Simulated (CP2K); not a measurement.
# C2H7NOSi (SMILES C/C=N\[SiH2]O) at AM1

Aim: the energy change on altering one bond length of C2H7NOSi at AM1, from 2 runs. 

Program for the calculation: CP2K 2026.2.

2 further runs of the same task are left out: 1 that didn't finish, 1 set aside as unsound or not needed.

## Step 1: The system as given

C2H7NOSi: 12 atoms, total charge 0, spin state singlet. SMILES: `C/C=N\[SiH2]O`. Geometry: relaxed at GFN2-xTB. This is one conformer, not always the lowest.

Bond lengths: C1–C2 1.493 Å, C2–N3 1.248 Å, N3–Si4 1.726 Å, Si4–O5 1.625 Å, C1–H6 1.089 Å, C1–H7 1.089 Å, C1–H8 1.086 Å, C2–H9 1.094 Å, Si4–H10 1.464 Å, Si4–H11 1.459 Å, O5–H12 0.953 Å. Some angles: C1–C2–N3 128.1°, C2–N3–Si4 135.7°, N3–Si4–O5 106.3°, C1–C2–H9 114.5°, N3–C2–H9 117.4°, C2–C1–H6 109.2°, C2–C1–H7 109.6°, C2–C1–H8 110.8°, N3–Si4–H10 103.7°, N3–Si4–H11 120.2°.

## Step 2: Energy and forces at AM1

File qs.inp:

```
&FORCE_EVAL
  METHOD QUICKSTEP
  &DFT
    &QS
      METHOD AM1
      EPS_DEFAULT 1.0E-10
      &SE
        &COULOMB
          CUTOFF [angstrom] 50
          RC_RANGE [angstrom] 0
        &END COULOMB
        &EXCHANGE
          CUTOFF [angstrom] 50
          RC_RANGE [angstrom] 0
        &END EXCHANGE
      &END SE
    &END QS
    &POISSON
      PERIODIC NONE
      POISSON_SOLVER ANALYTIC
    &END POISSON
    &SCF
      SCF_GUESS ATOMIC
      EPS_SCF 1.0E-07
      MAX_SCF 40
      &OT
        MINIMIZER CG
        PRECONDITIONER FULL_ALL
      &END OT
      &OUTER_SCF
        EPS_SCF 1.0E-07
        MAX_SCF 8
      &END OUTER_SCF
    &END SCF
    &PRINT
      &MOMENTS
        PERIODIC F
        REFERENCE COM
        MAX_MOMENT 1
      &END MOMENTS
      &MO_CUBES
        NLUMO 5
        NHOMO -1
        WRITE_CUBE F
      &END MO_CUBES
      &HIRSHFELD OFF
      &END HIRSHFELD
    &END PRINT
  &END DFT
  &SUBSYS
    &CELL
      ABC 12.2 11.2 12.5
      PERIODIC NONE
    &END CELL
    &COORD
      UNIT bohr
      C     -2.3051068    -1.2232197     2.4996919
      C     -0.3362957     0.7804380     2.2400813
      N      1.0646150     1.2150939     0.3931197
      Si     1.5789607    -0.1557134    -2.5206112
      O      2.1371858     2.1501115    -4.4690700
      H     -1.8373618    -2.4292807     4.1010080
      H     -4.1292217    -0.3518103     2.8870669
      H     -2.4219486    -2.3576790     0.7927401
      H     -0.1307124     1.9986310     3.8979570
      H      3.8030738    -1.7497730    -2.1128461
      H     -0.4665167    -1.4740620    -3.8155271
      H      3.0433283     3.5972827    -3.8935917
    &END COORD
    &TOPOLOGY
      &CENTER_COORDINATES
      &END CENTER_COORDINATES
    &END TOPOLOGY
  &END SUBSYS
  &PRINT
    &FORCES ON
    &END FORCES
  &END PRINT
&END FORCE_EVAL

&GLOBAL
  PROJECT_NAME qs
  RUN_TYPE ENERGY_FORCE
  PRINT_LEVEL MEDIUM
&END GLOBAL
```

Started as:

```bash
$ OMP_NUM_THREADS=1 cp2k.psmp -i qs.inp -o qs.out
```

What it wrote:

```text
CP2K| version string:                                       CP2K version 2026.2
[...]
 GLOBAL| Method name                                                        CP2K
[...]
 GLOBAL| Run type                                                   ENERGY_FORCE
[...]
                             - Atoms:                                         12
[...]
                             - Spherical basis functions:                     27
[...]
 Number of electrons:                                                         30
[...]
     1 OT CG       0.15E+00    0.0     0.34969659       -29.1556545248 -2.92E+01
[...]
     9 OT CG       0.46E+00    0.0     0.00000008       -35.4412305861 -6.53E-12
  *** SCF run converged in     9 steps ***
  Core-core repulsion energy [eV]:                           2132.34662752617169
  Core Hamiltonian energy [eV]:                             -1544.27782401326476
  Two-electron integral energy [eV]:                        -3104.94746668231573
  Electronic energy [eV]:                                   -3096.75155735442286
  Total energy [eV]:                                         -964.40492982825083
  Atomic reference energy [eV]:                               961.73515978987268
  Heat of formation [kcal/mol]:                               -61.56636454808145
[...]
 SE_DIPOLE| Moment [Debye]          0.93338306       0.74723486      -2.07866859
 SE_DIPOLE| Derivative [a.u.]       0.00000000       0.00000000       0.00000000
 *** WARNING in qs_scf_post_se.F:140 :: Printing of MO cube files not ***
 *** implemented for Semi-Empirical method.                           ***
 ENERGY| Total FORCE_EVAL ( QS ) energy [hartree]            -35.441230586143142
 FORCES| Atomic forces [hartree/bohr]
 FORCES|   Atom     x               y               z               |f|
 FORCES|      1  1.02457337E-02  1.00626827E-02  2.06205403E-03   1.45080911E-02
 FORCES|      2 -5.89151550E-03  3.94395904E-05  8.04592408E-03   9.97238209E-03
 FORCES|      3  8.10429149E-03 -6.92868058E-03 -2.28753434E-02   2.52382149E-02
 FORCES|      4 -1.35128026E-02 -6.26820651E-02  6.81644044E-02   9.35843104E-02
 FORCES|      5  2.23402774E-02  7.95596660E-02 -6.66859550E-02   1.06187782E-01
 FORCES|      6  5.37871572E-03 -1.36863875E-02  1.59417515E-02   2.16884123E-02
 FORCES|      7 -1.90155225E-02  9.35449901E-03  2.31248795E-03   2.13177004E-02
 FORCES|      8 -4.45118698E-03 -1.49575242E-02 -1.83298666E-02   2.40733173E-02
 FORCES|      9 -1.31868414E-03  8.15932871E-03  1.40223270E-02   1.62769539E-02
 FORCES|     10 -1.40302411E-03 -4.09570571E-03 -3.36031642E-03   5.48042045E-03
 FORCES|     11 -1.27737836E-04 -3.94088124E-03  3.77715686E-03   5.46019925E-03
 FORCES|     12 -3.48544604E-04 -8.84371576E-04 -3.07462442E-03   3.21821562E-03
 FORCES| Sum    -5.62050406E-16 -5.68989300E-16  2.63677968E-16
[...]
```

It took 0.91 s on 1 thread of Arm Neoverse V1, shared host.

## Step 3: The distorted shape, same level

File molecule.inp:

```
&GLOBAL
   PROJECT molecule
   RUN_TYPE ENERGY_FORCE
   PRINT_LEVEL MEDIUM
&END

&FORCE_EVAL
   METHOD QS
   &DFT
      CHARGE 0
      MULTIPLICITY 1
      &QS
         METHOD AM1
         EPS_DEFAULT 1.0E-10
         &SE
            &COULOMB
               CUTOFF [angstrom] 50
               RC_RANGE [angstrom] 0
            &END
            &EXCHANGE
               CUTOFF [angstrom] 50
               RC_RANGE [angstrom] 0
            &END
         &END
      &END
      &POISSON
         PERIODIC NONE
         POISSON_SOLVER ANALYTIC
      &END
      &SCF
         SCF_GUESS ATOMIC
         EPS_SCF 1.0E-07
         MAX_SCF 40
         &OT ON
            MINIMIZER CG
            PRECONDITIONER FULL_ALL
         &END
         &OUTER_SCF
            EPS_SCF 1.0E-07
            MAX_SCF 8
         &END
      &END
      &PRINT
         &MOMENTS
            PERIODIC F
            REFERENCE COM
            MAX_MOMENT 1
         &END
         &MO_CUBES
            NLUMO 5
            NHOMO -1
            WRITE_CUBE F
         &END
         &HIRSHFELD OFF
         &END
      &END
   &END
   &SUBSYS
      &CELL
         ABC [angstrom] 12.6 11.6 12.6
         PERIODIC NONE
      &END
      &COORD
         UNIT bohr
         C     -2.9941652    -1.9244744     2.5905518
         C     -0.3362957     0.7804380     2.2400813
         N      1.0646150     1.2150939     0.3931197
         Si     1.5789607    -0.1557134    -2.5206112
         O      2.1371858     2.1501115    -4.4690700
         H     -2.5264202    -3.1305354     4.1918680
         H     -4.8182801    -1.0530650     2.9779268
         H     -3.1110070    -3.0589337     0.8836000
         H     -0.1307124     1.9986310     3.8979570
         H      3.8030738    -1.7497730    -2.1128461
         H     -0.4665167    -1.4740620    -3.8155271
         H      3.0433283     3.5972827    -3.8935917
      &END
      &TOPOLOGY
         &CENTER_COORDINATES
         &END
      &END
   &END
   &PRINT
      &FORCES ON
      &END
   &END
&END
```

Started as:

```bash
$ OMP_NUM_THREADS=1 cp2k.psmp -i molecule.inp > molecule.out 2>&1
```

What it wrote (excerpt; [...] marks lines left out):

```text
CP2K| version string:                                       CP2K version 2026.2
[...]
 GLOBAL| Method name                                                        CP2K
[...]
 GLOBAL| Run type                                                   ENERGY_FORCE
[...]
                             - Atoms:                                         12
[...]
                             - Spherical basis functions:                     27
[...]
 Number of electrons:                                                         30
[...]
     1 OT CG       0.15E+00    0.0     0.33092517       -29.3615235573 -2.94E+01
[...]
     9 OT CG       0.43E+00    0.0     0.00000004       -35.3633858136 -2.10E-12
  *** SCF run converged in     9 steps ***
  Core-core repulsion energy [eV]:                           2043.63400883470035
  Core Hamiltonian energy [eV]:                             -1538.99597037177068
  Two-electron integral energy [eV]:                        -2933.84940860612960
  Electronic energy [eV]:                                   -3005.92067467483548
  Total energy [eV]:                                         -962.28666584013502
  Atomic reference energy [eV]:                               961.73515978987268
  Heat of formation [kcal/mol]:                               -12.71803265930529
[...]
 SE_DIPOLE| Moment [Debye]          0.46606193       0.36500574      -1.81440029
 SE_DIPOLE| Derivative [a.u.]       0.00000000       0.00000000       0.00000000
 *** WARNING in qs_scf_post_se.F:140 :: Printing of MO cube files not ***
 *** implemented for Semi-Empirical method.                           ***
 ENERGY| Total FORCE_EVAL ( QS ) energy [hartree]            -35.363385813554935
[...]
```

Wall time 0.93 s (1 thread of Arm Neoverse V1, shared host).

## Step 4: Outcome

Level: AM1.

| quantity | value |
| --- | --- |
| first shape: total energy | -35.44123 Eh |
| first shape: dipole moment | 2.40 D |
| first shape: heat of formation at this unrelaxed shape | -61.6 kcal/mol |
| first shape: largest force on an atom | 5.460 eV/Å |
| distorted shape: total energy | -35.36339 Eh |
| distorted shape: dipole moment | 1.91 D |
| distorted shape: heat of formation at this unrelaxed shape | -12.7 kcal/mol |
| distorted shape: largest force on an atom | 5.439 eV/Å |
| energy change with the C1–C2 bond stretched from 1.493 to 2.015 Å | 2.118 eV |

With the C1–C2 bond stretched from 1.493 to 2.015 Å the energy rises by 2.12 eV (49 kcal/mol). The first shape isn't relaxed at this level, so the change isn't measured from a minimum. The largest force (first shape) is 5.46 eV/Å: the shape isn't a stationary point for this species at this level.
